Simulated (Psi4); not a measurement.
# CAM-B3LYP/def2-TZVP (density fitting, sweep point 8) run of BSiH4O2F (SMILES OB(F)O[SiH3])

What is the energy change on altering one bond length of BSiH4O2F at CAM-B3LYP/def2-TZVP (density fitting, sweep point 8)? 

Program for the calculation: Psi4 1.11.

### 1 Starting point

BSiH4O2F has 9 atoms, charge 0, and is taken as a singlet. As SMILES, `OB(F)O[SiH3]`. Geometry: relaxed at PBE0-D4/def2-TZVP. This is one conformer, not always the lowest.

Bond lengths: O1–B2 1.359 Å, B2–F3 1.334 Å, B2–O4 1.348 Å, O4–Si5 1.655 Å, O1–H6 0.960 Å, Si5–H7 1.480 Å, Si5–H8 1.484 Å, Si5–H9 1.484 Å. Some angles: O1–B2–F3 120.0°, O1–B2–O4 121.1°, F3–B2–O4 118.9°, B2–O4–Si5 131.9°, B2–O1–H6 113.4°, O4–Si5–H7 106.4°, O4–Si5–H8 110.2°, O4–Si5–H9 110.2°, H7–Si5–H8 110.1°, H7–Si5–H9 110.1°.

### 2 The energy at CAM-B3LYP/def2-TZVP (density fitting, sweep point 8)

Input file calc.in:

```
memory 1600 MB

molecule mol {
  0 1
  O     -3.05020694     1.05201053     0.74455209
  B     -0.74719771     2.18660210     0.66650640
  F     -0.52402105     4.63134079     1.24325082
  O      1.33962685     0.88231313     0.01171630
  Si     1.76538215    -2.10685566    -0.80313360
  H     -4.38888892     2.17299607     1.23606986
  H      4.50113866    -2.40732211    -1.30561178
  H      0.29196269    -2.69777302    -3.11389071
  H      0.97925608    -3.80023924     1.28841527
  units au
  symmetry c1
}

set {
  puream               true
  scf_type             df
  dft_radial_points    99
  dft_spherical_points 590
}

energy('cam-b3lyp/def2-TZVP')
```

On the command line:

```console
$ psi4 calc.in calc.out -n 1
```

calc.out:

```text
[...]
  Running in c1 symmetry.
[...]
  Nuclear repulsion =  222.106224998276275
[...]
  Multiplicity = 1
[...]
  Nalpha       = 24
  Nbeta        = 24
[...]
    Number of basis functions: 185
[...]
   @DF-RKS iter   1:  -567.01369935377522   -6.67803e-01   5.18639e-03 ADIIS/DIIS
[...]
   @DF-RKS iter   8:  -567.30684819245857   -2.18338e-07   8.34375e-07 DIIS
[...]
    Orbital Energies [Eh]
    ---------------------
    Doubly Occupied:
       1A    -66.209274     2A    -24.758274     3A    -19.231117
       4A    -19.215974     5A     -6.919356     6A     -5.370581
       7A     -3.730438     8A     -3.728041     9A     -3.728001
      10A     -1.295968    11A     -1.135643    12A     -1.101264
      13A     -0.684767    14A     -0.648627    15A     -0.614628
      16A     -0.558054    17A     -0.551584    18A     -0.509923
      19A     -0.478653    20A     -0.468839    21A     -0.453205
      22A     -0.435328    23A     -0.398077    24A     -0.392576
[...]
  @DF-RKS Final Energy:  -567.30684819245857
   => Energetics <=
    Nuclear Repulsion Energy =            222.1062249982762751
    One-Electron Energy =               -1225.7540701526363591
    Two-Electron Energy =                 476.8007572357466302
    DFT Exchange-Correlation Energy =     -40.4597602738451201
    Empirical Dispersion Energy =           0.0000000000000000
    VV10 Nonlocal Energy =                  0.0000000000000000
    Total Energy =                       -567.3068481924585740
[...]
 Multipole Moments:
 ------------------------------------------------------------------------------------
     Multipole            Electronic (a.u.)      Nuclear  (a.u.)        Total (a.u.)
 ------------------------------------------------------------------------------------
 L = 1.  Multiply by 2.5417464519 to convert [e a0] to [Debye]
 Dipole X            :         -1.7612162            1.2854045           -0.4758118
 Dipole Y            :          7.3964914           -7.5942871           -0.1977957
 Dipole Z            :          2.1281262           -2.1025089            0.0256173
 Magnitude           :                                                    0.5159227
[...]
```

Run time: 26 s. Hardware: 1 thread of INTEL XEON PLATINUM 8581C at 2.10GHz (Emerald Rapids), shared host; peak memory 1.3 GiB.

### 3 The distorted shape, same level

Input file calc.inp:

```
memory 1600 mb

molecule mol {
  0 1
  O     -4.41804929     1.20223998     0.99578551
  B     -2.11504006     2.33683155     0.91773982
  F     -1.89186340     4.78157023     1.49448424
  O     -0.02821550     1.03254258     0.26294972
  Si     0.39753980    -1.95662621    -0.55190018
  H     -5.75673127     2.32322552     1.48730328
  H      4.50113866    -2.40732211    -1.30561178
  H     -1.07587966    -2.54754357    -2.86265729
  H     -0.38858627    -3.65000979     1.53964869
  units au
  symmetry c1
}

set reference rks
set puream true
set scf_type df
set dft_radial_points 99
set dft_spherical_points 590

e_tot = energy("cam-b3lyp/def2-TZVP")
```

On the command line:

```console
$ psi4 calc.inp calc.out -n 1
```

calc.out:

```text
[...]
  Running in c1 symmetry.
[...]
  Nuclear repulsion =  219.684446693999547
[...]
  Multiplicity = 1
[...]
  Nalpha       = 24
  Nbeta        = 24
[...]
    Number of basis functions: 185
[...]
   @DF-RKS iter   1:  -566.92957965540177   -7.41887e-01   5.20123e-03 ADIIS/DIIS
[...]
   @DF-RKS iter   9:  -567.22984646767213   -2.25170e-08   2.41670e-07 DIIS
[...]
    Orbital Energies [Eh]
    ---------------------
    Doubly Occupied:
       1A    -66.252314     2A    -24.764591     3A    -19.238527
       4A    -19.229186     5A     -6.928916     6A     -5.407451
       7A     -3.767284     8A     -3.766375     9A     -3.764271
      10A     -1.302195    11A     -1.144063    12A     -1.112453
      13A     -0.691626    14A     -0.655932    15A     -0.619331
      16A     -0.561780    17A     -0.558786    18A     -0.518648
      19A     -0.489202    20A     -0.468567    21A     -0.454295
      22A     -0.444165    23A     -0.405865    24A     -0.338003
[...]
  @DF-RKS Final Energy:  -567.22984646767213
   => Energetics <=
    Nuclear Repulsion Energy =            219.6844466939995471
    One-Electron Energy =               -1220.2870906880166331
    Two-Electron Energy =                 473.7366102982872462
    DFT Exchange-Correlation Energy =     -40.3638127719422855
    Empirical Dispersion Energy =           0.0000000000000000
    VV10 Nonlocal Energy =                  0.0000000000000000
    Total Energy =                       -567.2298464676721323
[...]
 Multipole Moments:
 ------------------------------------------------------------------------------------
     Multipole            Electronic (a.u.)      Nuclear  (a.u.)        Total (a.u.)
 ------------------------------------------------------------------------------------
 L = 1.  Multiply by 2.5417464519 to convert [e a0] to [Debye]
 Dipole X            :         -2.9352016            1.9493517           -0.9858499
 Dipole Y            :          7.5583138           -7.6672081           -0.1088944
 Dipole Z            :          2.3520027           -2.2244569            0.1275458
 Magnitude           :                                                    1.0000130
[...]
```

Wall time 28 s (1 thread of INTEL XEON PLATINUM 8581C at 2.10GHz (Emerald Rapids), shared host); peak memory 1.3 GiB.

### 4 Outcome

At CAM-B3LYP/def2-TZVP (density fitting, sweep point 8):

| quantity | value |
| --- | --- |
| first shape: total energy | -567.30685 Eh |
| first shape: dipole moment | 1.31 D |
| first shape: HOMO energy | -10.68 eV |
| first shape: LUMO energy | 0.88 eV |
| first shape: HOMO–LUMO gap | 11.56 eV |
| distorted shape: total energy | -567.22985 Eh |
| distorted shape: dipole moment | 2.54 D |
| distorted shape: HOMO energy | -9.20 eV |
| distorted shape: LUMO energy | -0.16 eV |
| distorted shape: HOMO–LUMO gap | 9.04 eV |
| energy change with the Si5–H7 bond stretched from 1.480 to 2.221 Å | 2.095 eV |

What this shows: With the Si5–H7 bond stretched from 1.480 to 2.221 Å the energy rises by 2.10 eV (48 kcal/mol). The first shape isn't relaxed at this level, so the change isn't measured from a minimum.
